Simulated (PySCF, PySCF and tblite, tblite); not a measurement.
# C8H10FN: conformers and averaged spectra, part 2 of 3

PySCF and tblite. Atoms count from 0. The steps go on from the part before.

## Step 5: Single-point energy, conformer 1: PBE0/def2-SVP in tetrahydrofuran

The job: settings as JSON, then the geometry in Å.

```
{"job": {"xc": "PBE0", "basis": "def2-SVP", "solvent": "tetrahydrofuran", "kind": "sp"}, "charge": 0, "multiplicity": 1}
C      2.071609    -0.116280    -1.205297
C      1.577180    -0.091083     0.035926
C      2.454020     0.134110     1.129142
N      3.159059     0.327746     2.011977
C      0.162900    -0.323109     0.388108
C     -0.065922    -1.315312     1.495016
C     -0.849164     0.305508    -0.222453
C     -2.284555     0.016848     0.104347
C     -0.642826     1.375402    -1.258101
F     -0.728953     0.850227    -2.535938
H      3.120229     0.044580    -1.394079
H      1.443321    -0.315283    -2.055944
H     -0.474062    -2.242533     1.091700
H      0.867150    -1.548701     2.002421
H     -0.770897    -0.925215     2.226561
H     -2.913625     0.246507    -0.752554
H     -2.614820     0.632080     0.942746
H     -2.429038    -1.026398     0.370690
H     -1.429095     2.134977    -1.191056
H      0.342341     1.846610    -1.186249
```

What it wrote:

```text
coarse grid: 17040 points
cycle   1  E = -464.3860946508  dE =  1.252e+00  |g| = 6.172e-01  |ddm| = 4.905e+00
cycle   2  E = -464.2750248282  dE =  1.111e-01  |g| = 9.715e-01  |ddm| = 1.337e+00
cycle   3  E = -464.4573077081  dE = -1.823e-01  |g| = 1.905e-01  |ddm| = 8.656e-01
cycle   4  E = -464.4651138295  dE = -7.806e-03  |g| = 5.907e-02  |ddm| = 1.999e-01
cycle   5  E = -464.4657834266  dE = -6.696e-04  |g| = 1.512e-02  |ddm| = 5.420e-02
cycle   6  E = -464.4658319969  dE = -4.857e-05  |g| = 3.914e-03  |ddm| = 1.985e-02
cycle   7  E = -464.4658353959  dE = -3.399e-06  |g| = 1.273e-03  |ddm| = 5.614e-03
final grid: 165984 points
cycle   8  E = -464.5318831460  dE = -6.970e-05  |g| = 8.831e-03  |ddm| = 6.934e-02
cycle   9  E = -464.5318800530  dE =  3.093e-06  |g| = 9.975e-03  |ddm| = 2.086e-02
cycle  10  E = -464.5319030113  dE = -2.296e-05  |g| = 1.550e-03  |ddm| = 1.076e-02
cycle  11  E = -464.5319035042  dE = -4.929e-07  |g| = 3.077e-04  |ddm| = 1.741e-03
cycle  12  E = -464.5319035237  dE = -1.948e-08  |g| = 1.439e-04  |ddm| = 4.678e-04
cycle  13  E = -464.5319035282  dE = -4.444e-09  |g| = 3.975e-05  |ddm| = 1.665e-04
cycle  14  E = -464.5319035285  dE = -3.228e-10  |g| = 1.525e-05  |ddm| = 5.942e-05
converged SCF energy = -464.5319035285
```

It took 15 s on 1 thread of AMD EPYC 7B13, shared host; peak memory 0.85 GiB.

Key values: HOMO -7.07 eV, LUMO -1.49 eV; dipole 3.56 D.

## Step 6: Shieldings, conformer 2: WP04/pcSseg-1 in tetrahydrofuran

The job: settings as JSON, then the geometry in Å.

```
{"job": {"xc": "WP04", "basis": "pcSseg-1", "solvent": "tetrahydrofuran", "kind": "nmr", "pop": false}, "charge": 0, "multiplicity": 1}
C      1.846198     1.282415    -0.933632
C      1.572727     0.258664    -0.118798
C      2.604137    -0.251255     0.714235
N      3.433883    -0.659666     1.390898
C      0.279291    -0.438859    -0.021927
C      0.352164    -1.940750    -0.035084
C     -0.896769     0.195010     0.077571
C     -2.185125    -0.569187     0.152003
C     -1.034284     1.689108     0.161797
F     -1.954126     2.035548     1.126897
H      2.823419     1.735265    -0.955737
H      1.109709     1.669586    -1.615960
H     -0.163157    -2.336482    -0.910408
H      1.384063    -2.281698    -0.060175
H     -0.128856    -2.358512     0.848684
H     -2.291377    -1.227523    -0.709754
H     -3.032366     0.109336     0.185080
H     -2.211331    -1.190307     1.047151
H     -0.096455     2.183365     0.433447
H     -1.416893     2.106620    -0.779325
```

What it wrote:

```text
coarse grid: 17040 points
cycle   1  E = -475.7700629000  dE =  1.153e+00  |g| = 1.011e+00  |ddm| = 4.340e+00
cycle   2  E = -475.4597466980  dE =  3.103e-01  |g| = 1.615e+00  |ddm| = 2.070e+00
cycle   3  E = -475.9207508535  dE = -4.610e-01  |g| = 4.374e-01  |ddm| = 1.493e+00
cycle   4  E = -475.9632817318  dE = -4.253e-02  |g| = 1.015e-01  |ddm| = 3.595e-01
cycle   5  E = -475.9649685975  dE = -1.687e-03  |g| = 3.634e-02  |ddm| = 9.186e-02
cycle   6  E = -475.9652126170  dE = -2.440e-04  |g| = 1.055e-02  |ddm| = 3.300e-02
cycle   7  E = -475.9652369413  dE = -2.432e-05  |g| = 3.944e-03  |ddm| = 1.222e-02
cycle   8  E = -475.9652406067  dE = -3.665e-06  |g| = 9.332e-04  |ddm| = 3.640e-03
final grid: 165984 points
cycle   9  E = -476.0639503584  dE = -1.163e-04  |g| = 1.030e-02  |ddm| = 7.918e-02
cycle  10  E = -476.0639384011  dE =  1.196e-05  |g| = 1.282e-02  |ddm| = 2.069e-02
cycle  11  E = -476.0639757835  dE = -3.738e-05  |g| = 2.660e-03  |ddm| = 1.205e-02
cycle  12  E = -476.0639770106  dE = -1.227e-06  |g| = 8.802e-04  |ddm| = 2.333e-03
cycle  13  E = -476.0639771601  dE = -1.495e-07  |g| = 3.271e-04  |ddm| = 8.024e-04
cycle  14  E = -476.0639771791  dE = -1.896e-08  |g| = 1.031e-04  |ddm| = 2.747e-04
cycle  15  E = -476.0639771814  dE = -2.333e-09  |g| = 3.546e-05  |ddm| = 1.124e-04
cycle  16  E = -476.0639771817  dE = -2.773e-10  |g| = 9.124e-06  |ddm| = 3.078e-05
converged SCF energy = -476.0639771817

GIAO shielding tensors (ppm)
atom      isotropic    diamagn.    paramagn.     s11        s22        s33       span
  0 C       31.027     253.174    -222.148    -86.513     29.815    149.777    236.290
  1 C       48.192     259.533    -211.340    -59.578     73.657    130.498    190.076
  2 C       52.587     262.500    -209.913    -69.398    -59.947    287.106    356.504
  3 N      -32.694     343.001    -375.696   -182.438   -157.282    241.637    424.075
  4 C       36.226     262.615    -226.389    -63.801     42.239    130.239    194.040
  5 C      153.519     249.432     -95.913    143.603    147.409    169.545     25.942
  6 C       27.630     264.886    -237.255    -73.181     19.964    136.108    209.289
  7 C      157.195     249.234     -92.038    142.842    158.583    170.161     27.319
  8 C       87.458     246.477    -159.018     57.380     69.471    135.524     78.144
  9 F      408.814     475.153     -66.339    372.556    403.805    450.082     77.525
 10 H       25.622      27.934      -2.311     22.180     25.082     29.604      7.424
 11 H       26.394      33.328      -6.934     22.129     25.669     31.385      9.256
 12 H       29.976      31.079      -1.103     26.047     28.553     35.328      9.281
 13 H       29.873      31.264      -1.391     25.141     30.205     34.274      9.133
 14 H       29.870      31.593      -1.723     26.140     28.757     34.712      8.572
 15 H       30.164      31.173      -1.010     26.034     28.896     35.562      9.529
 16 H       29.698      29.527       0.172     25.006     29.892     34.197      9.191
 17 H       30.093      30.861      -0.768     26.230     28.668     35.380      9.149
 18 H       26.458      32.319      -5.861     21.524     25.749     32.102     10.578
 19 H       26.850      29.904      -3.054     22.780     27.321     30.448      7.668
```

Run time: 38 s. Hardware: 1 thread of AMD EPYC 7B13, shared host; peak memory 1.1 GiB.

In short: HOMO -8.22 eV, LUMO -3.71 eV; dipole 5.22 D.

## Step 7: Single-point energy, conformer 2: PBE0/def2-SVP in tetrahydrofuran

Changed since step 6:

```diff
@@ -1,2 +1,2 @@
-{"job": {"xc": "WP04", "basis": "pcSseg-1", "solvent": "tetrahydrofuran", "kind": "nmr", "pop": false}, "charge": 0, "multiplicity": 1}
+{"job": {"xc": "PBE0", "basis": "def2-SVP", "solvent": "tetrahydrofuran", "kind": "sp"}, "charge": 0, "multiplicity": 1}
 C      1.846198     1.282415    -0.933632
```

What it wrote:

```text
coarse grid: 17040 points
cycle   1  E = -464.3853682918  dE =  1.265e+00  |g| = 6.168e-01  |ddm| = 4.919e+00
cycle   2  E = -464.2795913143  dE =  1.058e-01  |g| = 9.580e-01  |ddm| = 1.370e+00
cycle   3  E = -464.4564075322  dE = -1.768e-01  |g| = 1.916e-01  |ddm| = 8.770e-01
cycle   4  E = -464.4642655832  dE = -7.858e-03  |g| = 5.883e-02  |ddm| = 1.983e-01
cycle   5  E = -464.4649299866  dE = -6.644e-04  |g| = 1.553e-02  |ddm| = 5.713e-02
cycle   6  E = -464.4649813471  dE = -5.136e-05  |g| = 4.508e-03  |ddm| = 2.090e-02
cycle   7  E = -464.4649859440  dE = -4.597e-06  |g| = 1.443e-03  |ddm| = 6.407e-03
final grid: 165984 points
cycle   8  E = -464.5313037995  dE = -6.427e-05  |g| = 8.180e-03  |ddm| = 6.304e-02
cycle   9  E = -464.5313014000  dE =  2.399e-06  |g| = 9.070e-03  |ddm| = 1.949e-02
cycle  10  E = -464.5313211866  dE = -1.979e-05  |g| = 1.623e-03  |ddm| = 1.047e-02
cycle  11  E = -464.5313217726  dE = -5.860e-07  |g| = 3.063e-04  |ddm| = 1.925e-03
cycle  12  E = -464.5313217914  dE = -1.879e-08  |g| = 1.581e-04  |ddm| = 4.911e-04
cycle  13  E = -464.5313217961  dE = -4.689e-09  |g| = 6.219e-05  |ddm| = 1.742e-04
cycle  14  E = -464.5313217969  dE = -8.037e-10  |g| = 1.947e-05  |ddm| = 6.524e-05
converged SCF energy = -464.5313217969
```

It took 14 s on 1 thread of AMD EPYC 7B13, shared host; peak memory 0.83 GiB.

This run: HOMO -6.97 eV, LUMO -1.48 eV; dipole 4.88 D.

## Step 8: Shieldings, conformer 3: WP04/pcSseg-1 in tetrahydrofuran

The job: settings as JSON, then the geometry in Å.

```
{"job": {"xc": "WP04", "basis": "pcSseg-1", "solvent": "tetrahydrofuran", "kind": "nmr", "pop": false}, "charge": 0, "multiplicity": 1}
C      2.422350     0.131633     0.235130
C      1.440519    -0.609058    -0.280812
C      1.716994    -1.917909    -0.752411
N      1.926440    -2.974287    -1.145117
C      0.052095    -0.142017    -0.483776
C     -0.439852    -0.243744    -1.902510
C     -0.717038     0.347566     0.492472
C     -2.093272     0.884109     0.214930
C     -0.350926     0.387094     1.952258
F      0.595308    -0.535155     2.320022
H      3.424271    -0.250126     0.332236
H      2.243269     1.136199     0.577920
H      0.208819    -0.893196    -2.485684
H     -1.451625    -0.642410    -1.937677
H     -0.445994     0.740831    -2.372041
H     -2.430956     1.512538     1.035617
H     -2.805335     0.066523     0.098315
H     -2.104190     1.471637    -0.699687
H      0.041591     1.372599     2.238714
H     -1.237616     0.167850     2.559062
```

What it wrote:

```text
coarse grid: 17040 points
cycle   1  E = -475.7665112759  dE =  1.155e+00  |g| = 1.010e+00  |ddm| = 4.343e+00
cycle   2  E = -475.4760012764  dE =  2.905e-01  |g| = 1.588e+00  |ddm| = 2.053e+00
cycle   3  E = -475.9199376720  dE = -4.439e-01  |g| = 4.246e-01  |ddm| = 1.443e+00
cycle   4  E = -475.9597311458  dE = -3.979e-02  |g| = 1.020e-01  |ddm| = 3.511e-01
cycle   5  E = -475.9614046129  dE = -1.673e-03  |g| = 3.843e-02  |ddm| = 9.251e-02
cycle   6  E = -475.9616763931  dE = -2.718e-04  |g| = 1.256e-02  |ddm| = 3.536e-02
cycle   7  E = -475.9617128519  dE = -3.646e-05  |g| = 3.949e-03  |ddm| = 1.355e-02
cycle   8  E = -475.9617164110  dE = -3.559e-06  |g| = 1.030e-03  |ddm| = 3.736e-03
final grid: 165984 points
cycle   9  E = -476.0600110242  dE = -9.668e-05  |g| = 1.118e-02  |ddm| = 6.692e-02
cycle  10  E = -476.0599925131  dE =  1.851e-05  |g| = 1.491e-02  |ddm| = 2.159e-02
cycle  11  E = -476.0600394550  dE = -4.694e-05  |g| = 2.671e-03  |ddm| = 1.248e-02
cycle  12  E = -476.0600406813  dE = -1.226e-06  |g| = 9.220e-04  |ddm| = 2.216e-03
cycle  13  E = -476.0600408470  dE = -1.657e-07  |g| = 3.227e-04  |ddm| = 8.437e-04
cycle  14  E = -476.0600408657  dE = -1.873e-08  |g| = 1.038e-04  |ddm| = 2.881e-04
cycle  15  E = -476.0600408683  dE = -2.549e-09  |g| = 3.239e-05  |ddm| = 1.117e-04
cycle  16  E = -476.0600408685  dE = -2.357e-10  |g| = 9.353e-06  |ddm| = 2.981e-05
converged SCF energy = -476.0600408685

GIAO shielding tensors (ppm)
atom      isotropic    diamagn.    paramagn.     s11        s22        s33       span
  0 C       30.768     251.944    -221.176    -91.437     31.770    151.972    243.409
  1 C       46.655     259.313    -212.658    -65.247     73.469    131.745    196.992
  2 C       52.010     262.455    -210.445    -69.087    -60.857    285.972    355.059
  3 N      -30.453     343.341    -373.793   -178.867   -152.654    240.164    419.031
  4 C       38.799     261.443    -222.644    -61.244     46.566    131.075    192.319
  5 C      152.907     249.558     -96.651    142.808    145.890    170.023     27.215
  6 C       31.001     266.652    -235.650    -69.390     30.936    131.457    200.847
  7 C      155.824     249.787     -93.963    144.323    152.240    170.910     26.588
  8 C       84.748     243.177    -158.430     47.315     66.649    140.280     92.965
  9 F      402.861     480.778     -77.917    365.731    402.901    439.951     74.219
 10 H       25.708      27.926      -2.218     21.810     25.552     29.762      7.952
 11 H       25.856      33.145      -7.289     21.280     25.686     30.602      9.322
 12 H       29.989      31.218      -1.229     25.411     30.348     34.207      8.796
 13 H       30.034      31.948      -1.914     26.054     29.261     34.786      8.732
 14 H       29.912      30.868      -0.956     26.317     28.042     35.377      9.060
 15 H       30.651      29.517       1.133     26.526     29.690     35.736      9.210
 16 H       29.970      30.444      -0.475     26.283     27.942     35.683      9.400
 17 H       30.233      31.814      -1.581     25.998     29.863     34.839      8.841
 18 H       26.418      29.621      -3.203     23.211     26.600     29.442      6.231
 19 H       26.881      28.879      -1.998     22.048     27.844     30.752      8.704
```

It took 39 s on 1 thread of AMD EPYC 7B13, shared host; peak memory 1.2 GiB.

In short: HOMO -8.10 eV, LUMO -3.50 eV; dipole 7.10 D.

## Step 9: Single-point energy, conformer 3: PBE0/def2-SVP in tetrahydrofuran

Changed since step 8:

```diff
@@ -1,2 +1,2 @@
-{"job": {"xc": "WP04", "basis": "pcSseg-1", "solvent": "tetrahydrofuran", "kind": "nmr", "pop": false}, "charge": 0, "multiplicity": 1}
+{"job": {"xc": "PBE0", "basis": "def2-SVP", "solvent": "tetrahydrofuran", "kind": "sp"}, "charge": 0, "multiplicity": 1}
 C      2.422350     0.131633     0.235130
```

What it wrote:

```text
coarse grid: 17040 points
cycle   1  E = -464.3832078478  dE =  1.265e+00  |g| = 6.117e-01  |ddm| = 4.917e+00
cycle   2  E = -464.2859089534  dE =  9.730e-02  |g| = 9.355e-01  |ddm| = 1.616e+00
cycle   3  E = -464.4537953085  dE = -1.679e-01  |g| = 1.867e-01  |ddm| = 9.846e-01
cycle   4  E = -464.4612482190  dE = -7.453e-03  |g| = 5.964e-02  |ddm| = 2.013e-01
cycle   5  E = -464.4619223738  dE = -6.742e-04  |g| = 1.694e-02  |ddm| = 6.270e-02
cycle   6  E = -464.4619832099  dE = -6.084e-05  |g| = 4.992e-03  |ddm| = 2.258e-02
cycle   7  E = -464.4619889655  dE = -5.756e-06  |g| = 1.552e-03  |ddm| = 6.841e-03
final grid: 165984 points
cycle   8  E = -464.5279410205  dE = -5.387e-05  |g| = 8.097e-03  |ddm| = 5.546e-02
cycle   9  E = -464.5279368532  dE =  4.167e-06  |g| = 9.424e-03  |ddm| = 1.953e-02
cycle  10  E = -464.5279576835  dE = -2.083e-05  |g| = 1.675e-03  |ddm| = 1.091e-02
cycle  11  E = -464.5279583121  dE = -6.285e-07  |g| = 2.894e-04  |ddm| = 2.043e-03
cycle  12  E = -464.5279583294  dE = -1.738e-08  |g| = 1.362e-04  |ddm| = 4.817e-04
cycle  13  E = -464.5279583329  dE = -3.461e-09  |g| = 5.122e-05  |ddm| = 1.746e-04
cycle  14  E = -464.5279583334  dE = -5.339e-10  |g| = 1.883e-05  |ddm| = 5.961e-05
converged SCF energy = -464.5279583334
```

It took 14 s on 1 thread of AMD EPYC 7B13, shared host; peak memory 0.83 GiB.

In short: HOMO -6.84 eV, LUMO -1.28 eV; dipole 6.63 D.

## Step 10: Couplings, conformer 1: B3LYP/pcJ-1+6-31G*

The job: settings as JSON, then the geometry in Å.

```
{"job": {"xc": "B3LYP", "basis": {"default": "6-31G*", "H": "pcJ-1", "F": "pcJ-1"}, "nuclei": ["H", "F", "P", "Si", "B"], "kind": "j"}, "charge": 0, "multiplicity": 1}
C      2.071609    -0.116280    -1.205297
C      1.577180    -0.091083     0.035926
C      2.454020     0.134110     1.129142
N      3.159059     0.327746     2.011977
C      0.162900    -0.323109     0.388108
C     -0.065922    -1.315312     1.495016
C     -0.849164     0.305508    -0.222453
C     -2.284555     0.016848     0.104347
C     -0.642826     1.375402    -1.258101
F     -0.728953     0.850227    -2.535938
H      3.120229     0.044580    -1.394079
H      1.443321    -0.315283    -2.055944
H     -0.474062    -2.242533     1.091700
H      0.867150    -1.548701     2.002421
H     -0.770897    -0.925215     2.226561
H     -2.913625     0.246507    -0.752554
H     -2.614820     0.632080     0.942746
H     -2.429038    -1.026398     0.370690
H     -1.429095     2.134977    -1.191056
H      0.342341     1.846610    -1.186249
```

What it wrote:

```text
coarse grid: 17040 points
cycle   1  E = -465.3736710517  dE =  1.277e+00  |g| = 6.978e-01  |ddm| = 4.175e+00
cycle   2  E = -465.1773235467  dE =  1.963e-01  |g| = 1.220e+00  |ddm| = 1.636e+00
cycle   3  E = -465.4579207943  dE = -2.806e-01  |g| = 2.876e-01  |ddm| = 1.191e+00
cycle   4  E = -465.4761661673  dE = -1.825e-02  |g| = 8.143e-02  |ddm| = 2.945e-01
cycle   5  E = -465.4774094440  dE = -1.243e-03  |g| = 2.454e-02  |ddm| = 8.072e-02
cycle   6  E = -465.4775244523  dE = -1.150e-04  |g| = 5.977e-03  |ddm| = 2.459e-02
cycle   7  E = -465.4775322965  dE = -7.844e-06  |g| = 2.019e-03  |ddm| = 8.009e-03
final grid: 165984 points
cycle   8  E = -465.4173842719  dE = -1.039e-04  |g| = 8.862e-03  |ddm| = 4.535e-02
cycle   9  E = -465.4173692286  dE =  1.504e-05  |g| = 1.219e-02  |ddm| = 1.825e-02
cycle  10  E = -465.4174025800  dE = -3.335e-05  |g| = 2.300e-03  |ddm| = 1.141e-02
cycle  11  E = -465.4174036657  dE = -1.086e-06  |g| = 6.452e-04  |ddm| = 2.316e-03
cycle  12  E = -465.4174037259  dE = -6.015e-08  |g| = 3.590e-04  |ddm| = 7.544e-04
cycle  13  E = -465.4174037528  dE = -2.697e-08  |g| = 1.053e-04  |ddm| = 3.730e-04
cycle  14  E = -465.4174037554  dE = -2.585e-09  |g| = 2.436e-05  |ddm| = 1.062e-04
cycle  15  E = -465.4174037555  dE = -1.054e-10  |g| = 8.734e-06  |ddm| = 2.831e-05
converged SCF energy = -465.4174037555

Indirect spin-spin couplings (Hz)
  i      j    bonds     total        FC       PSO       DSO        SD
  9 F   10 H    6     -2.232    -1.699     0.299    -0.562    -0.270
  9 F   11 H    6      0.790     0.502    -1.748     1.815     0.221
  9 F   12 H    5     15.886    15.943     0.393    -0.412    -0.038
  9 F   13 H    5      0.477     0.563     0.735    -0.904     0.083
  9 F   14 H    5      9.816     9.866     0.732    -0.886     0.104
  9 F   15 H    4     -1.909    -2.881     0.563     0.639    -0.231
  9 F   16 H    4    -11.614   -11.719     1.423    -1.144    -0.173
  9 F   17 H    4     -2.607    -2.429     0.714    -0.723    -0.168
  9 F   18 H    2     57.233    50.986    10.829    -0.944    -3.638
  9 F   19 H    2     53.702    48.447     9.614    -0.807    -3.551
 10 H   11 H    2     -0.703    -0.017     2.478    -3.165         -
 10 H   15 H    6     -0.567    -0.265     0.684    -0.986         -
 10 H   16 H    6     -1.181    -0.849     0.699    -1.031         -
 10 H   17 H    6     -0.530    -0.209     0.650    -0.971         -
 10 H   18 H    6     -0.589    -0.225     0.836    -1.200         -
 10 H   19 H    6      0.198     0.195    -0.151     0.154         -
 11 H   12 H    5      0.432     0.525     0.066    -0.160         -
 11 H   13 H    5     -0.267     0.017     0.565    -0.848         -
 11 H   15 H    6     -0.517    -0.438     0.221    -0.299         -
 11 H   16 H    6     -1.426    -1.151     0.640    -0.916         -
 11 H   17 H    6     -0.375    -0.266     0.172    -0.280         -
 11 H   18 H    6     -0.345    -0.038     0.870    -1.178         -
 11 H   19 H    6      0.818     0.344    -1.085     1.559         -
 12 H   13 H    2    -16.482   -16.134     1.912    -2.261         -
 12 H   14 H    2    -18.850   -18.527     1.981    -2.304         -
 12 H   15 H    5      1.878     2.114     0.500    -0.736         -
 12 H   16 H    5      5.194     5.367     0.430    -0.603         -
 12 H   17 H    5      1.415     0.761    -1.542     2.196         -
 12 H   18 H    5      0.866     1.203     0.758    -1.096         -
 13 H   14 H    2    -13.759   -13.369     1.877    -2.267         -
 13 H   15 H    5      0.471     0.917     1.020    -1.466         -
 13 H   16 H    5      0.191     0.484     0.680    -0.973         -
 13 H   18 H    5      0.221     0.583     0.803    -1.166         -
 13 H   19 H    5     -0.266    -0.018     0.549    -0.797         -
 14 H   15 H    5      0.249     0.562     0.753    -1.067         -
 14 H   16 H    5      3.568     3.155    -1.011     1.425         -
 14 H   17 H    5      2.476     1.967    -1.081     1.591         -
 14 H   18 H    5      0.295     0.489     0.411    -0.604         -
 15 H   16 H    2    -17.927   -17.538     1.984    -2.374         -
 15 H   17 H    2    -13.444   -12.985     1.896    -2.355         -
 15 H   19 H    4      0.347     0.857     1.064    -1.574         -
 16 H   17 H    2    -17.541   -17.171     1.977    -2.347         -
 16 H   18 H    4     -0.973    -1.126    -0.436     0.589         -
 16 H   19 H    4     -0.799    -0.439     0.697    -1.057         -
 17 H   19 H    4      1.189     1.735     1.188    -1.734         -
 18 H   19 H    2     -9.670    -9.140     1.324    -1.854         -
```

Run time: 59 s. Hardware: 1 thread of AMD EPYC 7B13, shared host; peak memory 1.2 GiB.

Key values: HOMO -6.95 eV, LUMO -1.62 eV; dipole 2.72 D.

[end of part 2 of 3]
